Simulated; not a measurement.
# Tl2F: what a guessed cell relaxes into

Aim: relax a trial structure of Tl2F and see where it ends.

Program: an electronic-structure code. Level of theory: DFT PBE, scalar-relativistic, plane waves, PAW. These are calculated values, not measurements.

2 further runs of the same task are left out: 1 that didn't finish, 1 set aside as unsound or not needed.

**1. Starting point**

Symmetry: P6/mmm, No. 191, hexagonal system. The conventional cell has a = 3.478 Å, b = 3.478 Å, c = 7.193 Å, α = 90.00°, β = 90.00°, γ = 120.00°. Around Tl (site symmetry 6mm) lie 1 F at 1.84 Å. F (site symmetry 6/mmm) has 2 Tl at 1.84 Å in its first shell of neighbours.

Coordinates:

```cif
data_structure
_symmetry_space_group_name_H-M 'P6/mmm'
_symmetry_Int_Tables_number 191
_cell_length_a 3.4775
_cell_length_b 3.4775
_cell_length_c 7.1926
_cell_angle_alpha 90.000
_cell_angle_beta 90.000
_cell_angle_gamma 120.000
_cell_volume 75.33
loop_
_atom_site_label
_atom_site_type_symbol
_atom_site_symmetry_multiplicity
_atom_site_Wyckoff_symbol
_atom_site_fract_x
_atom_site_fract_y
_atom_site_fract_z
_atom_site_occupancy
Tl1 Tl 2 e 0.00000 0.00000 0.25541 1
F1 F 1 a 0.00000 0.00000 0.00000 1
```

A structure generator made this guess: random cell by space group and Wyckoff sites (P6/mmm, No. 191). Its size is a rough estimate.

**2. The guess as it stands, on a coarse mesh**

Contents of input.yaml:

```yaml
crystal:
  lattice:
    - [3.47750757, 0.0, 0.0]
    - [-1.73875379, 3.0116099, 0.0]
    - [0.0, 0.0, 7.19256896]
  atoms:
    - { symbol: Tl, position: [0.0, 0.0, 0.25540824] }
    - { symbol: Tl, position: [0.0, 0.0, 0.74459176] }
    - { symbol: F, position: [0.0, 0.0, 0.0] }
basis:
  ecutwfc: 420
kpoints:
  mp_grid: { grid: [6, 6, 4] }
hamiltonian:
  xc: pbe
scf:
  occupations: { method: gaussian, width: 0.1 }
  lower_state_search: "off"
output:
  forces: true
  stress: true
  eigenvalues: true
```

Started as:

```console
dft run input.yaml --threads 1 --pin off --max-ram 2560MiB --backend cpu --events-out ev --progress --plain --runs-dir out
```

The program printed, cut to the lines that bear on the results:

```text
[...]
SCF converged after 7 iterations
Free energy (F): -23693.192075 eV
[...]
E sigma→0 (E₀):  -23693.191674 eV
Entropy (-TS):   -0.000802 eV (-0.267 meV/atom)
Fermi energy:    8.349910 eV
[...]
--- Forces (eV/Å), atoms counted from 1 ---
  atom   1  Tl    -0.00000000     0.00000000    10.77814482
  atom   2  Tl     0.00000000     0.00000000   -10.77814482
  atom   3  F      0.00000000     0.00000000     0.00000000
[...]
--- Stress (GPa, compression-positive) ---
        1.080731      -0.000000       0.000000
       -0.000000       1.080731       0.000000
        0.000000       0.000000      84.204282
  P = ⅓ Tr σ = 28.7886 GPa (287.886 kbar)
--- Band table (eV; the first three rows and the last of 21) ---
  k-point 0: bands = ["-19.1002", "-5.8349", "-3.5801", "-3.5801", "-3.2668", "-3.2668", "-3.2494", "-3.2494", "-3.0717", "-3.0036", "-3.0036", "-1.4188", "0.8062", "1.5484", "1.5484", "5.4204", "8.4143", "14.5066", "15.7737", "17.8020", "17.8020"]
[...]
```

It took 3.3 s on 1 thread of Arm Neoverse N1, shared host; peak memory 0.33 GiB.

Read-out: pressure 28.8 GPa, largest force 10.78 eV/Å, gap on this mesh none (metal). A cheap, loose relaxation comes first.

**3. Rough relaxation on the coarse mesh**

input.yaml: that of step 2 with these lines changed.

```diff
@@ -22 +22,6 @@
   eigenvalues: true
+relax:
+  adjacent_minimum: "off"
+  f_tol: 0.04
+  max_steps: 70
+  cell: { stress_tol: 0.4 }
```

Started as:

```console
dft run input.yaml --threads 1 --pin off --max-ram 2560MiB --backend cpu --events-out ev --progress --plain --runs-dir out
```

The program printed:

```text
Warning: RAYON_NUM_THREADS=1 ignored (pool sized by the plan → 1); use --threads N
Engine: dft, aarch64-unknown-linux-gnu
Pseudopotentials: kind: paw
Pseudopotential: Tl, paw, valence charge 13, recommended cutoff 420 eV (normal), Tl.paw
Pseudopotential: F, paw, valence charge 7, recommended cutoff 420 eV (normal), F.paw
Functional definition: PBE
  parameter kappa = 0.804
  parameter beta = 0.06672455060314922
  exchange = pbe_x(kappa = kappa, mu = beta*pi^2/3)
  correlation = pbe_c(beta = beta)
Crystal: 3 atoms, lattice volume = 75.327 Å³
Basis set: ecut = 420 eV, 1483 PW (Γ), exchange–correlation on 48×48×100 points (8 copies of the dense FFT grid, shifted against one another)
Bands: 21, of which v1, the nominal top of the filled ones, is band 17 counted from 1 (16 counted from 0)
Symmetry: 24 space group operations
Space group: P6/mmm (ITA 191), of the structure as read, at distance tolerance 4.2e-5 Å
k-points: 21 of 144
Non-local potential: Tl, projectors of the file, l = 0: 2, l = 1: 2, l = 2: 2, l = 3: 1
Non-local potential: F, projectors of the file, l = 0: 2, l = 1: 2, l = 2: 1
PAW form: soft (Blöchl's): semilocal exchange-correlation on the pseudo side does not see the compensation charge
PAW one-centre angular grid: Tl, 590 points (default); XC on 64 Gauss nodes
PAW one-centre angular grid: F, 110 points (default); XC on 64 Gauss nodes
Initial density: superposition of atomic densities (neutral atoms: chi_scale 0, normalization atom), corrected by the library's trained network
Initial wavefunctions: pseudopotential atomic-orbital guess
Functional: x = pbe(κ = 0.804, μ = 0.2195149727645171), c = pbe(β = 0.06672455060314922)
SCF iter   1: F=—  HF=-23693.190868 eV  |F-HF|=—  |Δ(HF+E_count)|=         —  Δρ=3.58e-3  dr2=1.89e-2  ethr=1.77e-3  ⟨swp⟩=6.0  Hψ=2197  notcnv=0
preconditioner: auto → Resta (q_TF=auto, 2.378 Å⁻¹)  ε∞=4.1  [insulator: Δε(μ)=0.232 eV  Ē_g=13.610 eV  σ=0.100 eV  W_gap=0.85  n_scr=22 (ndim 8)  ℏωp=23.8 eV  f_vac=0.063  D(μ)=0.14/eV (n_scr^D=0)  ε∞_Penn≈4.1]
SCF iter   2: F=—  HF=-23693.190976 eV  |F-HF|=—  |Δ(HF+E_count)|=   1.07e-4  Δρ=1.78e-3  dr2=3.45e-3  ethr=5.73e-5  ⟨swp⟩=2.3  Hψ=877  notcnv=0
SCF iter   3: F=—  HF=-23693.191810 eV  |F-HF|=—  |Δ(HF+E_count)|=   8.35e-4  Δρ=1.03e-3  dr2=1.04e-3  ethr=1.05e-5  ⟨swp⟩=2.3  Hψ=608  notcnv=0
SCF iter   4: F=—  HF=-23693.192060 eV  |F-HF|=—  |Δ(HF+E_count)|=   2.49e-4  Δρ=3.24e-4  dr2=8.73e-5  ethr=3.15e-6  ⟨swp⟩=2.1  Hψ=655  notcnv=0
SCF iter   5: F=—  HF=-23693.192066 eV  |F-HF|=—  |Δ(HF+E_count)|=   5.99e-6  Δρ=9.90e-5  dr2=5.38e-6  ethr=2.65e-7  ⟨swp⟩=2.0  Hψ=776  notcnv=0
SCF iter   6: F=—  HF=-23693.192075 eV  |F-HF|=—  |Δ(HF+E_count)|=   9.22e-6  Δρ=1.98e-5  dr2=5.29e-7  ethr=1.63e-8  ⟨swp⟩=2.5  Hψ=719  notcnv=0
SCF iter   7: F=-23693.192075 eV  HF=-23693.192075 eV  |F-HF|=4.66e-8  |Δ(HF+E_count)|=   5.12e-7  Δρ=7.42e-6  dr2=4.44e-8  ethr=3.03e-10  ⟨swp⟩=7.7  Hψ=2053  notcnv=0
SCF 1 converged in 7 iterations: F = -23693.192075 eV  dr2 = 4.44e-8
relax step   1: F+E_penalty+E_count = -23693.19207547 eV  Δ(F+E_penalty+E_count) = +0.000e0 eV  max|allowed force component| = 1.078e1 eV/Å  Δτ_max = 0.0000 Å  P = +28.789 GPa  Ω = 75.327 Å³  (7 SCF iters, dr2 threshold 1.00e-7 eV, accepted)
Crystal: 3 atoms, lattice volume = 78.679 Å³
Basis set: ecut = 420 eV, 1543 PW (Γ), exchange–correlation on 48×48×100 points (8 copies of the dense FFT grid, shifted against one another)
Initial density: handed on by an earlier stage of this run
Initial wavefunctions: those handed on with the density
iter 1 solved again at ethr=6.90e-4 eV; its pass at ethr=3.10e-3 eV (dr2=2.28e-1 eV) is discarded
SCF iter   1: F=—  HF=-23696.321412 eV  |F-HF|=—  |Δ(HF+E_count)|=         —  Δρ=1.80e-2  dr2=2.28e-1  ethr=6.90e-4  ⟨swp⟩=1.0  Hψ=2615  notcnv=0
preconditioner: auto → Kerker (q_TF=auto, 2.360 Å⁻¹)  [metal: Δε(μ)=0.076 eV  Ē_g=13.884 eV  σ=0.100 eV  W_gap=0.36  n_scr=22 (ndim 8)  ℏωp=24.0 eV  f_vac=0.076  D(μ)=0.25/eV (n_scr^D=0)]
SCF iter   2: F=—  HF=-23696.286749 eV  |F-HF|=—  |Δ(HF+E_count)|=   3.47e-2  Δρ=1.01e-2  dr2=1.28e-1  ethr=6.90e-4  ⟨swp⟩=1.6  Hψ=457  notcnv=0
SCF iter   3: F=—  HF=-23696.256074 eV  |F-HF|=—  |Δ(HF+E_count)|=   3.07e-2  Δρ=4.66e-3  dr2=3.60e-2  ethr=3.89e-4  ⟨swp⟩=2.5  Hψ=732  notcnv=0
SCF iter   4: F=—  HF=-23696.250396 eV  |F-HF|=—  |Δ(HF+E_count)|=   5.68e-3  Δρ=3.91e-3  dr2=1.93e-2  ethr=1.09e-4  ⟨swp⟩=2.0  Hψ=998  notcnv=0  defer=1
SCF iter   5: F=—  HF=-23696.247139 eV  |F-HF|=—  |Δ(HF+E_count)|=   3.26e-3  Δρ=8.42e-4  dr2=1.62e-3  ethr=5.84e-5  ⟨swp⟩=2.0  Hψ=542  notcnv=0  defer=1
SCF iter   6: F=—  HF=-23696.247531 eV  |F-HF|=—  |Δ(HF+E_count)|=   3.91e-4  Δρ=3.51e-4  dr2=3.67e-4  ethr=4.92e-6  ⟨swp⟩=2.2  Hψ=674  notcnv=0  defer=5
SCF iter   7: F=—  HF=-23696.247595 eV  |F-HF|=—  |Δ(HF+E_count)|=   6.37e-5  Δρ=1.36e-4  dr2=5.15e-5  ethr=1.11e-6  ⟨swp⟩=2.0  Hψ=507  notcnv=0  defer=5
SCF iter   8: F=—  HF=-23696.248094 eV  |F-HF|=—  |Δ(HF+E_count)|=   4.99e-4  Δρ=5.66e-5  dr2=3.58e-6  ethr=1.56e-7  ⟨swp⟩=2.0  Hψ=752  notcnv=0  defer=5
SCF iter   9: F=—  HF=-23696.248096 eV  |F-HF|=—  |Δ(HF+E_count)|=   2.60e-6  Δρ=1.56e-5  dr2=4.02e-7  ethr=1.08e-8  ⟨swp⟩=2.6  Hψ=788  notcnv=0  defer=5
SCF iter  10: F=-23696.248097 eV  HF=-23696.248097 eV  |F-HF|=2.84e-8  |Δ(HF+E_count)|=   2.40e-7  Δρ=5.03e-6  dr2=2.03e-8  ethr=9.09e-10  ⟨swp⟩=6.9  Hψ=2018  notcnv=0
SCF 2 converged in 10 iterations: F = -23696.248097 eV  dr2 = 2.03e-8
relax step   2: F+E_penalty+E_count = -23696.24809656 eV  Δ(F+E_penalty+E_count) = -3.056e0 eV  max|allowed force component| = 2.064e0 eV/Å  Δτ_max = 0.1967 Å  P = +7.642 GPa  Ω = 78.679 Å³  energy of the carried Pulay correction = -3.645e-3 eV  (10 SCF iters, dr2 threshold 3.00e-7 eV, accepted)
Crystal: 3 atoms, lattice volume = 83.078 Å³
Basis set: ecut = 420 eV, 1629 PW (Γ), exchange–correlation on 48×48×100 points (8 copies of the dense FFT grid, shifted against one another)
iter 1 solved again at ethr=1.18e-3 eV; its pass at ethr=3.10e-3 eV (dr2=3.91e-1 eV) is discarded
SCF iter   1: F=—  HF=-23696.626440 eV  |F-HF|=—  |Δ(HF+E_count)|=         —  Δρ=9.42e-3  dr2=3.94e-1  ethr=1.18e-3  ⟨swp⟩=1.0  Hψ=2570  notcnv=0
preconditioner: auto → LDOS  [insulator: Δε(μ)=0.371 eV  Ē_g=13.694 eV  σ=0.100 eV  W_gap=0.77  n_scr=22 (ndim 8)  ℏωp=23.4 eV  f_vac=0.073  D(μ)=0.38/eV (n_scr^D=2)  ε∞_Penn≈3.9  β→1.0]
SCF iter   2: F=—  HF=-23696.746988 eV  |F-HF|=—  |Δ(HF+E_count)|=   1.21e-1  Δρ=2.24e-2  dr2=9.78e-1  ethr=1.18e-3  ⟨swp⟩=3.0  Hψ=972  notcnv=0  recentre
preconditioner: auto → Resta (q_TF=auto, 2.339 Å⁻¹)  ε∞=4.1  [insulator: Δε(μ)=0.167 eV  Ē_g=13.397 eV  σ=0.100 eV  W_gap=0.75  n_scr=22 (ndim 8)  ℏωp=23.4 eV  f_vac=0.070  D(μ)=0.20/eV (n_scr^D=0)  ε∞_Penn≈4.1  β→0.5]
SCF iter   3: F=—  HF=-23696.537150 eV  |F-HF|=—  |Δ(HF+E_count)|=   2.10e-1  Δρ=1.95e-3  dr2=5.92e-3  ethr=1.18e-3  ⟨swp⟩=2.9  Hψ=1046  notcnv=0  defer=11
SCF iter   4: F=—  HF=-23696.535327 eV  |F-HF|=—  |Δ(HF+E_count)|=   1.82e-3  Δρ=1.74e-3  dr2=1.57e-3  ethr=1.79e-5  ⟨swp⟩=2.3  Hψ=889  notcnv=0  defer=11
SCF iter   5: F=—  HF=-23696.535002 eV  |F-HF|=—  |Δ(HF+E_count)|=   3.26e-4  Δρ=4.50e-4  dr2=1.56e-4  ethr=4.75e-6  ⟨swp⟩=2.0  Hψ=794  notcnv=0  defer=11
SCF iter   6: F=—  HF=-23696.535436 eV  |F-HF|=—  |Δ(HF+E_count)|=   4.34e-4  Δρ=2.66e-4  dr2=4.96e-5  ethr=4.74e-7  ⟨swp⟩=2.0  Hψ=776  notcnv=0  defer=11
SCF iter   7: F=—  HF=-23696.535430 eV  |F-HF|=—  |Δ(HF+E_count)|=   5.97e-6  Δρ=6.84e-5  dr2=3.23e-6  ethr=1.50e-7  ⟨swp⟩=2.9  Hψ=774  notcnv=0  defer=11
SCF iter   8: F=-23696.535431 eV  HF=-23696.535431 eV  |F-HF|=7.38e-8  |Δ(HF+E_count)|=   6.72e-7  Δρ=7.43e-6  dr2=4.01e-8  ethr=9.09e-10  ⟨swp⟩=5.7  Hψ=2017  notcnv=0
SCF 3 converged in 8 iterations: F = -23696.535431 eV  dr2 = 4.01e-8
relax step   3: F+E_penalty+E_count = -23696.53543088 eV  Δ(F+E_penalty+E_count) = -2.873e-1 eV  max|allowed force component| = 1.093e0 eV/Å  Δτ_max = 0.0164 Å  P = +3.200 GPa  Ω = 83.078 Å³  energy of the carried Pulay correction = -8.194e-3 eV  (8 SCF iters, dr2 threshold 3.00e-7 eV, accepted)
[... 12 lines left out ...]
relax step   4: F+E_penalty+E_count = -23696.62376634 eV  Δ(F+E_penalty+E_count) = -8.834e-2 eV  max|allowed force component| = 1.304e-1 eV/Å  Δτ_max = 0.0925 Å  P = +0.672 GPa  Ω = 84.920 Å³  energy of the carried Pulay correction = -1.003e-2 eV  (7 SCF iters, dr2 threshold 3.00e-7 eV, accepted)
[... 14 lines left out ...]
relax step   5: F+E_penalty+E_count = -23696.63690758 eV  Δ(F+E_penalty+E_count) = -1.314e-2 eV  max|allowed force component| = 2.164e-2 eV/Å  Δτ_max = 0.0329 Å  P = -0.089 GPa  Ω = 86.485 Å³  energy of the carried Pulay correction = -1.155e-2 eV  (8 SCF iters, dr2 threshold 3.00e-7 eV, accepted)
[... 13 lines left out ...]
relax step   6: F+E_penalty+E_count = -23696.67106103 eV  Δ(F+E_penalty+E_count) = -3.415e-2 eV  max|allowed force component| = 3.337e-2 eV/Å  Δτ_max = 0.0000 Å  P = +0.500 GPa  Ω = 86.485 Å³  stress off target by 6.97e-1 GPa  SCF on the basis re-selected at this cell (its energy is not comparable with the rows above)  (8 SCF iters)
[... 13 lines left out ...]
relax step   7: F+E_penalty+E_count = -23696.67312803 eV  Δ(F+E_penalty+E_count) = -2.067e-3 eV  max|allowed force component| = 1.339e-2 eV/Å  Δτ_max = 0.0095 Å  P = +0.177 GPa  Ω = 88.347 Å³  energy of the carried Pulay correction = -2.172e-3 eV  (7 SCF iters, dr2 threshold 3.00e-7 eV, accepted)
iter 1 solved again at ethr=1.11e-7 eV; its pass at ethr=3.10e-3 eV (dr2=3.68e-5 eV) is discarded
SCF iter   1: F=—  HF=-23696.675375 eV  |F-HF|=—  |Δ(HF+E_count)|=         —  Δρ=1.26e-4  dr2=2.14e-6  ethr=1.11e-7  ⟨swp⟩=3.0  Hψ=3266  notcnv=0
preconditioner: auto → Resta (q_TF=auto, 2.315 Å⁻¹)  ε∞=4.0  [insulator: Δε(μ)=0.112 eV  Ē_g=13.186 eV  σ=0.100 eV  W_gap=0.53  n_scr=22 (ndim 8)  ℏωp=22.7 eV  f_vac=0.083  D(μ)=0.20/eV (n_scr^D=0)  ε∞_Penn≈4.0]
SCF iter   2: F=—  HF=-23696.675225 eV  |F-HF|=—  |Δ(HF+E_count)|=   1.50e-4  Δρ=5.73e-5  dr2=1.04e-6  ethr=6.49e-9  ⟨swp⟩=2.0  Hψ=785  notcnv=0
SCF iter   3: F=—  HF=-23696.675234 eV  |F-HF|=—  |Δ(HF+E_count)|=   9.16e-6  Δρ=3.08e-5  dr2=1.02e-7  ethr=3.15e-9  ⟨swp⟩=2.0  Hψ=523  notcnv=0
SCF iter   4: F=—  HF=-23696.675237 eV  |F-HF|=—  |Δ(HF+E_count)|=   3.10e-6  Δρ=2.05e-6  dr2=2.53e-9  ethr=3.10e-10  ⟨swp⟩=2.0  Hψ=787  notcnv=0
SCF iter   5: F=-23696.675237 eV  HF=-23696.675237 eV  |F-HF|=5.49e-10  |Δ(HF+E_count)|=   2.83e-9  Δρ=4.81e-7  dr2=2.09e-10  ethr=5.82e-12  ⟨swp⟩=4.0  Hψ=1492  notcnv=0
SCF 8 converged in 5 iterations: F = -23696.675237 eV  dr2 = 2.09e-10
relax step   8: F+E_penalty+E_count = -23696.67523707 eV  Δ(F+E_penalty+E_count) = -2.109e-3 eV  max|allowed force component| = 1.346e-2 eV/Å  Δτ_max = 0.0000 Å  P = +0.185 GPa  Ω = 88.347 Å³  stress off target by 2.67e-1 GPa  SCF on the basis re-selected at this cell (its energy is not comparable with the rows above)  (5 SCF iters)
basis re-selected at this cell: Δ(F+E_penalty+E_count) = -2.109e-3 eV, ΔP = +0.008 GPa vs the last step (what re-selecting the basis moved, of the pressure what is left beyond the Pulay correction that the steps carried, after the strain that the cell walked since its last selection, with what the two solves' SCF thresholds leave and, on support functions, any second-order correction that the steps lacked; it is no measure of the basis error at this ecutwfc). This SCF's stress stands 2.67e-1 GPa from its target on what of the cell is left free (relax.cell.stress_tol is 4.00e-1 GPa) and its largest allowed force component is 1.35e-2 eV/Å (relax.f_tol is 4.00e-2 eV/Å): within both
SCF converged after 5 iterations
Free energy (F): -23696.675237 eV
Harris-Foulkes:  -23696.675237 eV  (|F-HF|=5.49e-10)
Internal energy: -23696.674222 eV  (E = F + TS)
E sigma→0 (E₀):  -23696.674730 eV
Entropy (-TS):   -0.001015 eV (-0.338 meV/atom)
Fermi energy:    5.906464 eV
--- Per-component energies (eV) ---
  E_band       = -119.433619
  E_kinetic    = 871.454076
  E_local      = -2828.091661  (includes V_loc(G=0)·N_el)
  E_nonlocal   = 708.468306
  E_hartree    = 1062.005126
  E_xc         = -540.030497
  E_vxc        = -384.578909  (∫ρ·V_xc dr)
  E_paw        = -20528.305451  (= ΣΔE_a)
  E_vpaw       = -610.697978  (= ΣTr[D̂ρ^β])
  E_aug_tail   = 0.002119  (compensation charges beyond the density's cutoff)
  E_ewald      = -2442.176240
  E_smearing   = -0.001015  (= −TS)
  E_closure    = -0.000000  (closes the sum)
  Σ components = -23696.675237   (vs F -23696.675237, Δ=0.00e0)
--- Forces (eV/Å), atoms counted from 1 ---
  atom   1  Tl     0.00000000    -0.00000000    -0.01346377
  atom   2  Tl     0.00000000    -0.00000000     0.01346377
  atom   3  F      0.00000000    -0.00000000     0.00000000
  max |Σ_I F_I| component: 7.23e-20 eV/Å
--- Stress (GPa, compression-positive) ---
        0.143848      -0.000000       0.000000
        0.000000       0.143848       0.000000
        0.000000       0.000000       0.266614
  P = ⅓ Tr σ = 0.1848 GPa (1.848 kbar)
--- Band table (eV; the first three rows and the last of 21) ---
  k-point 0: bands = ["-16.4862", "-5.5568", "-5.5081", "-5.4962", "-5.4962", "-5.4818", "-5.4818", "-5.2650", "-5.2650", "-5.1580", "-5.1580", "-1.9649", "-1.8076", "2.7074", "2.7074", "2.8765", "5.9332", "11.2785", "13.6550", "14.2789", "14.2789"]
  k-point 1: bands = ["-16.4859", "-5.6883", "-5.4959", "-5.4959", "-5.4820", "-5.4820", "-5.3877", "-5.2564", "-5.2564", "-5.1670", "-5.1670", "-2.3760", "-1.1147", "2.1816", "2.7094", "2.7094", "6.7381", "10.2925", "14.1769", "14.1769", "14.7897"]
  k-point 2: bands = ["-16.4856", "-5.7543", "-5.4957", "-5.4957", "-5.4823", "-5.4823", "-5.3325", "-5.2457", "-5.2457", "-5.1781", "-5.1781", "-2.5333", "-0.5487", "1.4760", "2.7112", "2.7112", "7.7459", "9.2208", "14.0923", "14.0923", "15.5209"]
  k-point 20: bands = ["-16.4254", "-5.5727", "-5.4018", "-5.4018", "-5.3589", "-5.3589", "-5.3524", "-5.3524", "-5.3018", "-5.3018", "-4.9472", "0.0660", "2.2208", "2.2208", "2.7904", "2.8267", "6.1144", "6.1144", "7.4192", "7.4192", "11.3431"]
--- Relaxed structure (6 steps of the walk, 6 accepted, 2 SCFs on fresh bases) ---
  F+E_penalty+E_count = -23696.67523707 eV   max|allowed force component| = 1.346e-2 eV/Å   (the final SCF, on the basis selected at the relaxed cell)
  cell:  # Å, volume = 88.3470 Å³
    - [3.5762158107161737, 2.968691072731417e-9, 0.0]
    - [-1.7881079079290487, 3.0970937400114225, 0.0]
    - [0.0, 0.0, 7.976523480377176]
  atoms:
    - { symbol: Tl, position: [-8.294181369750937e-36, 7.993772483753856e-36, 0.28745398225168955] }
    - { symbol: Tl, position: [2.8627472120828145e-35, 7.99377244836294e-36, 0.7125460177483105] }
    - { symbol: F, position: [-2.0333290751077206e-35, -1.5987544932116797e-35, 2.57261587340915e-18] }
```

It took 32 s on 1 thread of Arm Neoverse N1, shared host; peak memory 0.36 GiB.

Relaxation path:

| step | energy from step 1 (eV/cell) | largest force component (eV/Å) | pressure (GPa) | volume (Å³) |
| --- | --- | --- | --- | --- |
| 1 | 0.0000 | 10.7781 | 28.79 | 75.33 |
| 2 | -3.0560 | 2.0637 | 7.64 | 78.68 |
| 3 | -3.3434 | 1.0935 | 3.20 | 83.08 |
| 4 | -3.4317 | 0.1304 | 0.67 | 84.92 |
| 5 | -3.4448 | 0.0216 | -0.09 | 86.48 |
| 6 | -3.4790 | 0.0334 | 0.50 | 86.48 |
| 7 | -3.4811 | 0.0134 | 0.18 | 88.35 |
| 8 | -3.4832 | 0.0135 | 0.18 | 88.35 |

Step 1 is the start. Steps 6, 8 each repeat the geometry before them on a plane-wave basis chosen anew, so the energy can jump there without any move.

|  | before | after | change |
| --- | --- | --- | --- |
| a (Å) | 3.478 | 3.576 | +2.8 % |
| b (Å) | 3.478 | 3.576 | +2.8 % |
| c (Å) | 7.193 | 7.977 | +10.9 % |
| volume (Å³/atom) | 25.11 | 29.45 | +17.3 % |
| shortest distance (Å) | 1.837 | 2.293 | +24.8 % |
| space group (0.01 Å) | P6/mmm | P6/mmm | same |


The run keeps the 24 symmetry operations of the start, so it could not have lowered the symmetry.

[end of part 1 of 3]
